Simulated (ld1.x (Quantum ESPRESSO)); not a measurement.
# A TM potential for At, from input to tests

Task: generate the file, and judge it by its errors in other configurations, its logarithmic derivatives, its ghosts and its cutoff.

Method: ld1.x (Quantum ESPRESSO) 7.5, PBEsol, scalar-relativistic.

**1. Settings**

The settings as typed:

```
element                 : astatine (At, Z = 85)
type                    : norm-conserving Troullier–Martins (Kleinman–Bylander form)
frozen core             : [Xe] 4f14
valence charge          : 17
reference configuration : 5d10 6s2 6p5
partial waves           : 6s (bound): rc 1.65 bohr; 6p (bound): rc 2.20 bohr; 5d (bound): rc 1.70 bohr; 5f channel at 0.4 Ry: rc 1.90 bohr
local potential         : all-electron potential smoothed inside 1.70 bohr (lloc = -1)
core correction         : not asked for
```

The outer shells as boxes (Hund's rule for the drawing; the calculation is spin-unpolarised):

```
[Xe] core
4f [↑↓][↑↓][↑↓][↑↓][↑↓][↑↓][↑↓]
5d [↑↓][↑↓][↑↓][↑↓][↑↓]
6s [↑↓]
6p [↑↓][↑↓][↑ ]
```

**2. The generation run**

Input file At.in:

```
 &input
   title='At', zed=85., rel=1, dft='PBESOL', iswitch=3,
   config='[Xe] 4f14 5d10 5f-2 6s2 6p5',
   nld=4, rlderiv=2.40, eminld=-5.0, emaxld=5.0, deld=0.02
 /
 &inputp
   pseudotype=2, tm=.true., lloc=-1, rcloc=1.70,
   nlcc=.false.,
   file_pseudopw='At.UPF', file_wfcaegen='ae.wfc', file_wfcncgen='nc.wfc', file_beta='beta', file_chi='chi'
 /
4
6S  1  0   2.00   0.00  1.65  1.65  0.0
6P  2  1   5.00   0.00  2.20  2.20  0.0
5D  3  2  10.00   0.00  1.70  1.70  0.0
5F  4  3  -2.00   0.40  1.90  1.90  0.0
 &test
   configts(1)='5d10 6s2 6p5'
 /
```

The run is started by

```sh
$ ld1.x < At.in > At.out
```

Output in At.out (without the banner and most projector matrices):

```text
     Program LD1 v.7.5
     --------------------------- All-electron run ----------------------------

     At
     scalar relativistic calculation

     atomic number is 85.00
     dft =PBESOL   lsd =0 sic =0 latt =0  beta=0.20 tr2=1.0E-14
     Exchange-correlation= PBESOL
                           (   1   4  10   8   0   0   0)
     mesh =1285 r(mesh) = 100.21809 a.u. xmin = -7.00 dx = 0.01250
     1 Ry =  13.60569312 eV, c = 137.03599908

     n l     nl                  e(Ry)          e(Ha)          e(eV)
     1 0     1S 1( 2.00)     -7049.4427     -3524.7214    -95912.5543
     2 0     2S 1( 2.00)     -1278.0013      -639.0006    -17388.0934
     2 1     2P 1( 6.00)     -1086.6830      -543.3415    -14785.0760
     3 0     3S 1( 2.00)      -311.8023      -155.9012     -4242.2871
     3 1     3P 1( 6.00)      -257.5486      -128.7743     -3504.1267
     4 0     4S 1( 2.00)       -73.4093       -36.7046      -998.7842
     4 1     4P 1( 6.00)       -55.6473       -27.8237      -757.1203
     3 2     3D 1(10.00)      -204.8245      -102.4123     -2786.7799
     5 0     5S 1( 2.00)       -13.7091        -6.8546      -186.5224
     5 1     5P 1( 6.00)        -8.5830        -4.2915      -116.7780
     4 2     4D 1(10.00)       -35.9031       -17.9515      -488.4862
     4 3     4F 1(14.00)       -14.2974        -7.1487      -194.5256
     5 2     5D 1(10.00)        -2.9104        -1.4552       -39.5984
     6 0     6S 1( 2.00)        -1.4284        -0.7142       -19.4349
     6 1     6P 1( 5.00)        -0.4919        -0.2459        -6.6926

     final scf error:  9.3E-16 reached in  26 iterations

     Etot =  -45723.986014 Ry,  -22861.993007 Ha, -622106.522073 eV

     Ekin =   52269.747778 Ry,   26134.873889 Ha,  711166.147889 eV
     Encl = -114619.253969 Ry,  -57309.626984 Ha,-1559474.395487 eV
     Eh   =   17435.968351 Ry,    8717.984175 Ha,  237228.434682 eV
     Exc  =    -810.448175 Ry,    -405.224087 Ha,  -11026.709157 eV

     normalization and overlap integrals

     s(1S/1S) =  1.000000  <r> =   0.0153  <r2> =    0.0003  r(max) =   0.0093
     s(2S/2S) =  1.000000  <r> =   0.0643  <r2> =    0.0049  r(max) =   0.0541
     s(2P/2P) =  1.000000  <r> =   0.0588  <r2> =    0.0042  r(max) =   0.0454
     s(3S/3S) =  1.000000  <r> =   0.1659  <r2> =    0.0315  r(max) =   0.1526
     s(3P/3P) =  1.000000  <r> =   0.1685  <r2> =    0.0330  r(max) =   0.1545
     s(4S/4S) =  1.000000  <r> =   0.3633  <r2> =    0.1489  r(max) =   0.3438
     s(4P/4P) =  1.000000  <r> =   0.3886  <r2> =    0.1714  r(max) =   0.3614
     s(3D/3D) =  1.000000  <r> =   0.1528  <r2> =    0.0273  r(max) =   0.1249
     s(5S/5S) =  1.000000  <r> =   0.7883  <r2> =    0.6953  r(max) =   0.7370
     s(5P/5P) =  1.000000  <r> =   0.8950  <r2> =    0.9012  r(max) =   0.8145
     s(4D/4D) =  1.000000  <r> =   0.4065  <r2> =    0.1905  r(max) =   0.3706
     s(4F/4F) =  1.000000  <r> =   0.4178  <r2> =    0.2072  r(max) =   0.3270
     s(5D/5D) =  1.000000  <r> =   1.1231  <r2> =    1.4490  r(max) =   0.9703
     s(6S/6S) =  1.000000  <r> =   1.9516  <r2> =    4.2950  r(max) =   1.7029
     s(6P/6P) =  1.000000  <r> =   2.6279  <r2> =    7.9396  r(max) =   2.1594

     ------------------------ End of All-electron run ------------------------

     --------------------- Generating NC pseudopotential ---------------------

      Generating local potential from pseudized AE potential:
      Matching radius rcloc =   1.7000

      Local pseudo, rcloc= 1.703 Estimated cut-off energy=     8.69 Ry

      Wfc   6S  rcut= 1.661  Using Troullier-Martins method

      Wfc   6P  rcut= 2.187  Using Troullier-Martins method

      Wfc   5D  rcut= 1.703  Using Troullier-Martins method

      Wfc   5F  rcut= 1.882  Using Troullier-Martins method

     ------------------- End of pseudopotential generation -------------------

     [... the all-electron block is printed once more ...]


     Computing logarithmic derivative in   2.40156
     Message from routine run_pseudo:
     Warning: convergence not achieved
     Computing logarithmic derivative in   2.40156
     Computing the partial wave expansion
     R is outside the sphere for l=    0 j= 0.00
     R is outside the sphere for l=    1 j= 0.00
     R is outside the sphere for l=    2 j= 0.00
     R is outside the sphere for l=    3 j= 0.00

     ---------------------- Testing the pseudopotential ----------------------

     At
     scalar relativistic calculation

     atomic number is 85.00   valence charge is 17.00
     dft =PBESOL   lsd =0 sic =0 latt =0  beta=0.20 tr2=1.0E-14
     mesh =1285 r(mesh) = 100.21809 xmin = -7.00 dx = 0.01250

     n l     nl             e AE (Ry)        e PS (Ry)    De AE-PS (Ry)
     3 2     5D   1(10.00)       -2.91043       -2.91044        0.00001
     1 0     6S   1( 2.00)       -1.42844       -1.42845        0.00001
     2 1     6P   1( 5.00)       -0.49190       -0.49190        0.00000

     eps = 3.0E-10  iter =201

     Etot =  -45723.986014 Ry,  -22861.993007 Ha, -622106.522073 eV
     Etotps =  -190.355713 Ry,     -95.177857 Ha,   -2589.921421 eV

     Ekin =      96.616172 Ry,      48.308086 Ha,    1314.529991 eV
     Encl =    -412.174186 Ry,    -206.087093 Ha,   -5607.915494 eV
     Ehrt =     161.786349 Ry,      80.893175 Ha,    2201.215420 eV
     Ecxc =     -18.984108 Ry,      -9.492054 Ha,    -258.291942 eV
     Epseu=     -17.599941 Ry,      -8.799970 Ha,    -239.459395 eV

     ---------------------- End of pseudopotential test ----------------------
```

It took 3.5 s on 1 thread of Neoverse-V2, shared host. This counts the later configuration tests of the new file too.

Partial waves on a coarse radial grid (AE all-electron, PS pseudo):

```
r (bohr)    6p AE   6p PS    5d AE   5d PS
   0.110  -0.1444  0.0022   0.3687  0.0074
   0.220   0.0967  0.0088  -0.3082  0.0558
   0.330   0.2036  0.0200  -0.5552  0.1703
   0.440   0.0105  0.0363  -0.2217  0.3501
   0.550  -0.2086  0.0581   0.2667  0.5680
   0.660  -0.3228  0.0861   0.6730  0.7815
   0.770  -0.3213  0.1208   0.9318  0.9493
   0.880  -0.2369  0.1629   1.0549  1.0466
   0.990  -0.1074  0.2125   1.0774  1.0698
   1.100   0.0378  0.2692   1.0351  1.0328
   1.210   0.1798  0.3318   0.9556  0.9560
   1.320   0.3078  0.3980   0.8589  0.8595
   1.430   0.4171  0.4646   0.7574  0.7577
   1.540   0.5062  0.5278   0.6588  0.6588
   1.650   0.5758  0.5839   0.5673  0.5673
   1.760   0.6275  0.6298   0.4847  0.4847
   1.870   0.6636  0.6640   0.4117  0.4117
   1.980   0.6863  0.6864   0.3481  0.3481
   2.090   0.6976  0.6976   0.2933  0.2933
   2.200   0.6997  0.6997   0.2463  0.2463
   2.310   0.6942  0.6942   0.2064  0.2064
   2.420   0.6828  0.6828   0.1726  0.1726
   2.530   0.6665  0.6665   0.1442  0.1442
   2.640   0.6468  0.6468   0.1202  0.1202
   2.750   0.6243  0.6243   0.1001  0.1001
   2.860   0.6000  0.6000   0.0834  0.0834
```

[end of part 1 of 2]
